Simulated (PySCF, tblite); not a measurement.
# C6H16O2Si4, a complex of two parts: infrared bands, NMR shifts, interaction energy, core binding energies and electronic excitations, part 3 of 4

tblite 0.8.0 and PySCF 2.14.0. Atoms count from 0, parts from 1.

## 6. Core-electron binding energies: SCAN, X2C

Job settings and geometry (Å):

```
{"job": {"kind": "xps", "holes": 3}, "charge": 0, "multiplicity": 1, "parts": [{"atoms": "0-13", "charge": 0, "multiplicity": 1}, {"atoms": "14-27", "charge": 0, "multiplicity": 1}]}
C      1.002407     1.418564    -1.900094
O      0.972974     2.025060    -0.646158
Si    -0.144955     1.892362     0.530375
C     -0.314156     0.125919     1.073541
C     -0.355918    -1.033476     1.421513
Si    -0.355755    -2.789349     1.998158
H      1.922754     1.720293    -2.402436
H      0.984084     0.329278    -1.806670
H      0.148106     1.732058    -2.505578
H      0.461593     2.746319     1.537307
H     -1.471419     2.311690     0.054146
H     -1.724145    -3.159004     2.373813
H      0.097722    -3.625586     0.879130
H      0.564580    -2.902992     3.130993
C      3.285825    -0.421462     0.676299
O      3.926918    -0.067677     1.861287
Si     3.519423     1.058900     2.954780
C      1.890187     0.715346     3.777371
C      0.812804     0.485304     4.280618
Si    -0.853232     0.168215     5.010155
H      3.941062    -1.102651     0.129707
H      2.335105    -0.919494     0.885904
H      3.085692     0.458931     0.061716
H      4.636874     0.885141     3.873745
H      3.408738     2.393250     2.353084
H     -0.912392     0.817381     6.325771
H     -1.862129     0.734787     4.110989
H     -1.048807    -1.276757     5.168122
```

Level: delta-SCF UKS SCAN, pcX-2 on the ionised atom, pcseg-1 elsewhere, spin-free X2C.

Output:

```text
ground state, core basis on atom 3 (C), 295 functions
  cycle   1  E = -1548.48295862  |g| = 1.00e+00
  cycle   2  E = -1548.00499263  |g| = 1.81e+00
  cycle   3  E = -1548.69275677  |g| = 2.41e-01
  cycle   4  E = -1548.70386432  |g| = 9.00e-02
  cycle   5  E = -1548.70562252  |g| = 5.06e-02
  cycle   6  E = -1548.70616402  |g| = 2.52e-02
  cycle   7  E = -1548.70634476  |g| = 2.85e-03
  cycle   8  E = -1548.70634630  |g| = 2.49e-03
  cycle   9  E = -1548.70634826  |g| = 1.02e-03
  cycle  10  E = -1548.70634721  |g| = 1.60e-04
  E(ground) = -1548.85224557 Eh
hole in C 1s of atom 3
  cycle   1  E = -1537.46515636  |g| = 1.51e+00
  cycle   2  E = -1531.88985044  |g| = 2.92e+00
  cycle   3  E = -1537.21895765  |g| = 1.23e+00
  cycle   4  E = -1537.82319610  |g| = 7.00e-01
  cycle   5  E = -1537.97602199  |g| = 4.09e-01
  cycle   6  E = -1538.03780987  |g| = 2.09e-01
  cycle   7  E = -1538.05923215  |g| = 7.20e-02
  cycle   8  E = -1538.06189600  |g| = 2.75e-02
  cycle   9  E = -1538.06243206  |g| = 1.05e-02
  cycle  10  E = -1538.06262723  |g| = 7.73e-03
  cycle  11  E = -1538.06274418  |g| = 5.27e-03
  cycle  12  E = -1538.06278915  |g| = 3.50e-03
  cycle  13  E = -1538.06279969  |g| = 1.31e-03
  cycle  14  E = -1538.06280163  |g| = 7.14e-04
  cycle  15  E = -1538.06280220  |g| = 2.42e-04
  E(ion) = -1538.20686318 Eh   <S^2> = 0.8511   hole on atom = 1.000   binding energy = 289.676 eV
ground state, core basis on atom 4 (C), 295 functions
  cycle   1  E = -1548.70572156  |g| = 6.65e-02
  cycle   2  E = -1548.70308695  |g| = 1.05e-01
  cycle   3  E = -1548.70536123  |g| = 4.99e-02
  cycle   4  E = -1548.70603372  |g| = 6.05e-03
  cycle   5  E = -1548.70604365  |g| = 3.36e-03
  cycle   6  E = -1548.70604852  |g| = 6.73e-04
  cycle   7  E = -1548.70604745  |g| = 1.64e-04
  E(ground) = -1548.85195764 Eh
hole in C 1s of atom 4
  cycle   1  E = -1537.46160497  |g| = 1.51e+00
  cycle   2  E = -1532.01134547  |g| = 2.87e+00
  cycle   3  E = -1537.23971422  |g| = 1.21e+00
  cycle   4  E = -1537.81851451  |g| = 6.99e-01
  cycle   5  E = -1537.98666754  |g| = 3.76e-01
  cycle   6  E = -1538.03708233  |g| = 1.96e-01
  cycle   7  E = -1538.05563030  |g| = 7.02e-02
  cycle   8  E = -1538.05809806  |g| = 2.96e-02
  cycle   9  E = -1538.05867905  |g| = 1.17e-02
  cycle  10  E = -1538.05886423  |g| = 8.75e-03
  cycle  11  E = -1538.05898959  |g| = 5.76e-03
  cycle  12  E = -1538.05905177  |g| = 3.49e-03
  cycle  13  E = -1538.05906993  |g| = 1.40e-03
  cycle  14  E = -1538.05907175  |g| = 7.71e-04
  cycle  15  E = -1538.05907154  |g| = 2.90e-04
  E(ion) = -1538.20304463 Eh   <S^2> = 0.8529   hole on atom = 1.000   binding energy = 289.772 eV
ground state, core basis on atom 14 (C), 295 functions
  cycle   1  E = -1548.70400379  |g| = 5.89e-02
  cycle   2  E = -1548.70331528  |g| = 5.42e-02
  cycle   3  E = -1548.70299610  |g| = 6.39e-02
  cycle   4  E = -1548.70410216  |g| = 8.87e-03
  cycle   5  E = -1548.70412671  |g| = 2.02e-03
  cycle   6  E = -1548.70412697  |g| = 9.57e-04
  cycle   7  E = -1548.70412721  |g| = 2.40e-04
  E(ground) = -1548.84837819 Eh
hole in C 1s of atom 14
  cycle   1  E = -1537.42128306  |g| = 1.50e+00
  cycle   2  E = -1534.59649460  |g| = 2.49e+00
  cycle   3  E = -1537.37439611  |g| = 1.10e+00
  cycle   4  E = -1537.89169885  |g| = 4.63e-01
  cycle   5  E = -1537.95304693  |g| = 2.17e-01
  cycle   6  E = -1537.95354270  |g| = 2.05e-01
  cycle   7  E = -1537.97611791  |g| = 2.94e-02
  cycle   8  E = -1537.97656860  |g| = 1.20e-02
  cycle   9  E = -1537.97661867  |g| = 9.08e-03
  cycle  10  E = -1537.97665890  |g| = 3.78e-03
  cycle  11  E = -1537.97666976  |g| = 1.08e-03
  cycle  12  E = -1537.97667121  |g| = 3.94e-04
  E(ion) = -1538.11980702 Eh   <S^2> = 0.7707   hole on atom = 1.000   binding energy = 291.939 eV

== part 1 alone, relaxed ==
ground state, core basis on atom 3 (C), 163 functions
  cycle   1  E = -774.24984039  |g| = 7.22e-01
  cycle   2  E = -774.00973986  |g| = 1.29e+00
  cycle   3  E = -774.35783398  |g| = 1.72e-01
  cycle   4  E = -774.36350622  |g| = 6.00e-02
  cycle   5  E = -774.36454422  |g| = 1.13e-02
  cycle   6  E = -774.36456036  |g| = 9.37e-03
  cycle   7  E = -774.36458471  |g| = 3.10e-03
  cycle   8  E = -774.36458632  |g| = 4.43e-04
  E(ground) = -774.43676986 Eh
hole in C 1s of atom 3
  cycle   1  E = -763.12604775  |g| = 1.51e+00
  cycle   2  E = -760.18297771  |g| = 2.57e+00
  cycle   3  E = -763.31683114  |g| = 8.54e-01
  cycle   4  E = -763.48760800  |g| = 7.15e-01
  cycle   5  E = -763.68310657  |g| = 2.64e-01
  cycle   6  E = -763.71056770  |g| = 9.95e-02
  cycle   7  E = -763.71590063  |g| = 2.11e-02
  cycle   8  E = -763.71632911  |g| = 1.11e-02
  cycle   9  E = -763.71653093  |g| = 7.01e-03
  cycle  10  E = -763.71668214  |g| = 3.92e-03
  cycle  11  E = -763.71672549  |g| = 1.32e-03
  cycle  12  E = -763.71672720  |g| = 5.25e-04
  cycle  13  E = -763.71672808  |g| = 1.67e-04
  E(ion) = -763.78714156 Eh   <S^2> = 0.8450   hole on atom = 1.000   binding energy = 289.791 eV
ground state, core basis on atom 4 (C), 163 functions
  cycle   1  E = -774.36384343  |g| = 6.39e-02
  cycle   2  E = -774.36203174  |g| = 8.78e-02
  cycle   3  E = -774.36327285  |g| = 5.43e-02
  cycle   4  E = -774.36407839  |g| = 4.48e-03
  cycle   5  E = -774.36408632  |g| = 1.58e-03
  cycle   6  E = -774.36408674  |g| = 1.80e-04
  E(ground) = -774.43633748 Eh
hole in C 1s of atom 4
  cycle   1  E = -763.12168819  |g| = 1.51e+00
  cycle   2  E = -757.69198771  |g| = 2.96e+00
  cycle   3  E = -762.98524234  |g| = 1.21e+00
  cycle   4  E = -763.51545557  |g| = 6.33e-01
  cycle   5  E = -763.61431416  |g| = 4.48e-01
  cycle   6  E = -763.70438501  |g| = 1.06e-01
  cycle   7  E = -763.71139642  |g| = 3.46e-02
  cycle   8  E = -763.71218971  |g| = 1.23e-02
  cycle   9  E = -763.71241961  |g| = 8.40e-03
  cycle  10  E = -763.71256301  |g| = 5.08e-03
  cycle  11  E = -763.71265133  |g| = 2.19e-03
  cycle  12  E = -763.71265602  |g| = 9.93e-04
  cycle  13  E = -763.71265687  |g| = 2.32e-04
  E(ion) = -763.78293679 Eh   <S^2> = 0.8467   hole on atom = 1.000   binding energy = 289.894 eV

== part 2 alone, relaxed ==
ground state, core basis on atom 0 (C), 163 functions
  cycle   1  E = -774.24955198  |g| = 7.14e-01
  cycle   2  E = -774.00603559  |g| = 1.29e+00
  cycle   3  E = -774.35480595  |g| = 1.75e-01
  cycle   4  E = -774.36089690  |g| = 6.00e-02
  cycle   5  E = -774.36187609  |g| = 2.39e-02
  cycle   6  E = -774.36192794  |g| = 2.00e-02
  cycle   7  E = -774.36204046  |g| = 1.19e-03
  cycle   8  E = -774.36204009  |g| = 3.48e-04
  E(ground) = -774.43255215 Eh
hole in C 1s of atom 0
  cycle   1  E = -763.07013867  |g| = 1.50e+00
  cycle   2  E = -760.32860115  |g| = 2.43e+00
  cycle   3  E = -762.93993668  |g| = 1.17e+00
  cycle   4  E = -763.54224782  |g| = 4.39e-01
  cycle   5  E = -763.59705721  |g| = 2.11e-01
  cycle   6  E = -763.59920035  |g| = 1.86e-01
  cycle   7  E = -763.61778544  |g| = 3.03e-02
  cycle   8  E = -763.61826932  |g| = 1.17e-02
  cycle   9  E = -763.61836052  |g| = 2.66e-03
  cycle  10  E = -763.61836645  |g| = 1.21e-03
  cycle  11  E = -763.61836963  |g| = 4.48e-04
  E(ion) = -763.68797670 Eh   <S^2> = 0.7706   hole on atom = 1.000   binding energy = 292.375 eV
```

Wall time 5.3 min (1 thread of AMD EPYC, shared host); peak memory 1.2 GiB.

The holes in one table. −ε is the ground-state orbital energy:

| hole | stands for | environment | ΔSCF (eV) | −ε (eV) | ⟨S²⟩ |
| --- | --- | --- | --- | --- | --- |
| C1s on C3 | C3 | carbon bonded to C, Si | 289.68 (doubtful) | 273.5 | 0.851 |
| C1s on C4 | C4 | carbon bonded to C, Si | 289.77 (doubtful) | 273.6 | 0.853 |
| C1s on C14 | C14 | carbon bonded to O, 3 H | 291.94 | 274.7 | 0.771 |

Doubtful: the ion did not converge, its hole moved, or its ⟨S²⟩ is well above 0.75.

Against the parts alone, each relaxed by itself:

```
      hole  alone (eV)  in the cluster  change (eV)
C1s on C14      292.37          291.94        -0.44
```

## 7. Counterpoise and decomposition: B3LYP-D3(BJ)/def2-SVP

Same as in step 6 but for these lines:

```diff
@@ -1,2 +1,2 @@
-{"job": {"kind": "xps", "holes": 3}, "charge": 0, "multiplicity": 1, "parts": [{"atoms": "0-13", "charge": 0, "multiplicity": 1}, {"atoms": "14-27", "charge": 0, "multiplicity": 1}]}
+{"job": {"kind": "inter", "xc": "B3LYP", "basis": "def2-SVP", "disp": "d3bj"}, "charge": 0, "multiplicity": 1, "parts": [{"atoms": "0-13", "charge": 0, "multiplicity": 1}, {"atoms": "14-27", "charge": 0, "multiplicity": 1}]}
 C      1.002407     1.418564    -1.900094
```

Method: B3LYP-D3(BJ)/def2-SVP interaction energy, counterpoise and uncorrected, gas phase.

Output:

```text
part 1, own basis, geometry of the cluster
coarse grid: 12552 points
cycle   1  E = -772.7954461083  dE =  4.330e-01  |g| = 7.370e-01  |ddm| = 3.804e+00
cycle   2  E = -772.6055198317  dE =  1.899e-01  |g| = 1.223e+00  |ddm| = 1.885e+00
cycle   3  E = -772.9049339062  dE = -2.994e-01  |g| = 1.258e-01  |ddm| = 1.308e+00
cycle   4  E = -772.9081188303  dE = -3.185e-03  |g| = 4.652e-02  |ddm| = 1.667e-01
cycle   5  E = -772.9087738455  dE = -6.550e-04  |g| = 6.644e-03  |ddm| = 5.964e-02
cycle   6  E = -772.9087813528  dE = -7.507e-06  |g| = 4.641e-03  |ddm| = 9.832e-03
cycle   7  E = -772.9087868351  dE = -5.482e-06  |g| = 9.043e-04  |ddm| = 4.127e-03
final grid: 111664 points
cycle   8  E = -773.0244629796  dE = -1.620e-05  |g| = 4.537e-03  |ddm| = 1.878e-02
cycle   9  E = -773.0244550634  dE =  7.916e-06  |g| = 7.339e-03  |ddm| = 8.894e-03
cycle  10  E = -773.0244670008  dE = -1.194e-05  |g| = 1.968e-03  |ddm| = 6.277e-03
cycle  11  E = -773.0244680256  dE = -1.025e-06  |g| = 2.759e-04  |ddm| = 1.670e-03
cycle  12  E = -773.0244680411  dE = -1.549e-08  |g| = 9.487e-05  |ddm| = 3.241e-04
cycle  13  E = -773.0244680428  dE = -1.749e-09  |g| = 2.156e-05  |ddm| = 1.006e-04
cycle  14  E = -773.0244680429  dE = -1.169e-10  |g| = 1.933e-06  |ddm| = 3.154e-05
converged SCF energy = -773.0244680429

part 2, own basis, geometry of the cluster
coarse grid: 12552 points
cycle   1  E = -772.7958072654  dE =  4.378e-01  |g| = 7.354e-01  |ddm| = 3.805e+00
cycle   2  E = -772.6094090925  dE =  1.864e-01  |g| = 1.215e+00  |ddm| = 1.855e+00
cycle   3  E = -772.9046419618  dE = -2.952e-01  |g| = 1.252e-01  |ddm| = 1.286e+00
cycle   4  E = -772.9077825868  dE = -3.141e-03  |g| = 4.637e-02  |ddm| = 1.658e-01
cycle   5  E = -772.9084168435  dE = -6.343e-04  |g| = 1.003e-02  |ddm| = 5.973e-02
cycle   6  E = -772.9084215458  dE = -4.702e-06  |g| = 9.371e-03  |ddm| = 1.472e-02
cycle   7  E = -772.9084448294  dE = -2.328e-05  |g| = 5.653e-04  |ddm| = 7.459e-03
cycle   8  E = -772.9084449255  dE = -9.613e-08  |g| = 1.283e-04  |ddm| = 7.518e-04
final grid: 111664 points
cycle   9  E = -773.0241542209  dE = -1.664e-05  |g| = 3.568e-03  |ddm| = 1.746e-02
cycle  10  E = -773.0241529539  dE =  1.267e-06  |g| = 4.418e-03  |ddm| = 6.449e-03
cycle  11  E = -773.0241573220  dE = -4.368e-06  |g| = 6.293e-04  |ddm| = 3.431e-03
cycle  12  E = -773.0241574002  dE = -7.823e-08  |g| = 1.933e-04  |ddm| = 6.785e-04
cycle  13  E = -773.0241574067  dE = -6.546e-09  |g| = 1.099e-04  |ddm| = 2.332e-04
cycle  14  E = -773.0241574097  dE = -2.963e-09  |g| = 2.555e-05  |ddm| = 1.033e-04
cycle  15  E = -773.0241574099  dE = -1.610e-10  |g| = 1.969e-06  |ddm| = 2.933e-05
converged SCF energy = -773.0241574099

part 1, own basis, relaxed alone
coarse grid: 12552 points
cycle   1  E = -772.7956789825  dE =  4.343e-01  |g| = 7.354e-01  |ddm| = 3.804e+00
cycle   2  E = -772.6088797430  dE =  1.868e-01  |g| = 1.216e+00  |ddm| = 1.863e+00
cycle   3  E = -772.9046272703  dE = -2.957e-01  |g| = 1.249e-01  |ddm| = 1.290e+00
cycle   4  E = -772.9077571682  dE = -3.130e-03  |g| = 4.630e-02  |ddm| = 1.656e-01
cycle   5  E = -772.9083994600  dE = -6.423e-04  |g| = 8.185e-03  |ddm| = 5.953e-02
cycle   6  E = -772.9084029227  dE = -3.463e-06  |g| = 7.695e-03  |ddm| = 1.246e-02
cycle   7  E = -772.9084185207  dE = -1.560e-05  |g| = 6.386e-04  |ddm| = 6.211e-03
cycle   8  E = -772.9084186400  dE = -1.193e-07  |g| = 1.264e-04  |ddm| = 7.720e-04
final grid: 111664 points
cycle   9  E = -773.0243873263  dE = -1.729e-05  |g| = 3.794e-03  |ddm| = 1.986e-02
cycle  10  E = -773.0243853321  dE =  1.994e-06  |g| = 5.033e-03  |ddm| = 6.688e-03
cycle  11  E = -773.0243905957  dE = -5.264e-06  |g| = 7.427e-04  |ddm| = 3.771e-03
cycle  12  E = -773.0243907089  dE = -1.132e-07  |g| = 2.162e-04  |ddm| = 7.784e-04
cycle  13  E = -773.0243907171  dE = -8.253e-09  |g| = 1.284e-04  |ddm| = 2.663e-04
cycle  14  E = -773.0243907212  dE = -4.105e-09  |g| = 2.280e-05  |ddm| = 1.166e-04
cycle  15  E = -773.0243907214  dE = -1.337e-10  |g| = 2.026e-06  |ddm| = 3.024e-05
converged SCF energy = -773.0243907214

part 2, own basis, relaxed alone: E = -773.0243907214 (as before)

cluster
final grid: 223320 points
cycle   1  E = -1546.0450695078  dE = -5.363e-03  |g| = 1.615e-02  |ddm| = 5.941e-01
cycle   2  E = -1546.0449743775  dE =  9.513e-05  |g| = 2.599e-02  |ddm| = 5.286e-02
cycle   3  E = -1546.0451458987  dE = -1.715e-04  |g| = 8.407e-03  |ddm| = 2.784e-02
cycle   4  E = -1546.0451638126  dE = -1.791e-05  |g| = 1.668e-03  |ddm| = 8.077e-03
cycle   5  E = -1546.0451645677  dE = -7.551e-07  |g| = 5.610e-04  |ddm| = 2.295e-03
cycle   6  E = -1546.0451646052  dE = -3.753e-08  |g| = 4.056e-04  |ddm| = 7.714e-04
cycle   7  E = -1546.0451646472  dE = -4.195e-08  |g| = 7.616e-05  |ddm| = 3.621e-04
cycle   8  E = -1546.0451646484  dE = -1.283e-09  |g| = 2.090e-05  |ddm| = 7.628e-05
cycle   9  E = -1546.0451646485  dE = -9.186e-11  |g| = 3.196e-06  |ddm| = 2.294e-05
converged SCF energy = -1546.0451646485

part 1 in the basis of the cluster
final grid: 223320 points
cycle   1  E = -773.0270078370  dE = -2.548e-03  |g| = 7.272e-03  |ddm| = 3.812e-01
cycle   2  E = -773.0270169756  dE = -9.139e-06  |g| = 8.045e-03  |ddm| = 2.475e-02
cycle   3  E = -773.0270305124  dE = -1.354e-05  |g| = 2.080e-03  |ddm| = 8.683e-03
cycle   4  E = -773.0270310152  dE = -5.028e-07  |g| = 1.208e-03  |ddm| = 2.477e-03
cycle   5  E = -773.0270313619  dE = -3.467e-07  |g| = 4.922e-04  |ddm| = 1.293e-03
cycle   6  E = -773.0270314246  dE = -6.271e-08  |g| = 8.464e-05  |ddm| = 4.474e-04
cycle   7  E = -773.0270314265  dE = -1.914e-09  |g| = 7.813e-06  |ddm| = 9.893e-05
cycle   8  E = -773.0270314265  dE = -1.796e-11  |g| = 1.501e-06  |ddm| = 1.329e-05
converged SCF energy = -773.0270314265

part 2 in the basis of the cluster
final grid: 223320 points
cycle   1  E = -773.0255237944  dE = -1.379e-03  |g| = 3.951e-03  |ddm| = 2.909e-01
cycle   2  E = -773.0255296699  dE = -5.876e-06  |g| = 3.146e-03  |ddm| = 1.399e-02
cycle   3  E = -773.0255327320  dE = -3.062e-06  |g| = 8.300e-04  |ddm| = 4.566e-03
cycle   4  E = -773.0255328922  dE = -1.603e-07  |g| = 4.459e-04  |ddm| = 1.163e-03
cycle   5  E = -773.0255329360  dE = -4.376e-08  |g| = 1.772e-04  |ddm| = 4.577e-04
cycle   6  E = -773.0255329445  dE = -8.488e-09  |g| = 2.498e-05  |ddm| = 1.589e-04
cycle   7  E = -773.0255329446  dE = -1.073e-10  |g| = 8.644e-06  |ddm| = 2.597e-05
converged SCF energy = -773.0255329446

Interaction energy (kcal/mol)
  counterpoise       -5.464
  uncorrected        -7.949
  dispersion part   -10.108
  deformation         0.159
  binding            -5.305

Decomposition of the uncorrected value (kcal/mol)
  electrostatic      -2.479
  Pauli               8.063
  orbital            -3.425
  dispersion        -10.108

Charge of each part in the cluster: 0.007 -0.007
```

It took 4.2 min on 1 thread of AMD EPYC, shared host; peak memory 1.1 GiB.

Counterpoise interaction energy: -5.46 kcal/mol.

(Continued in part 4 of 4.)
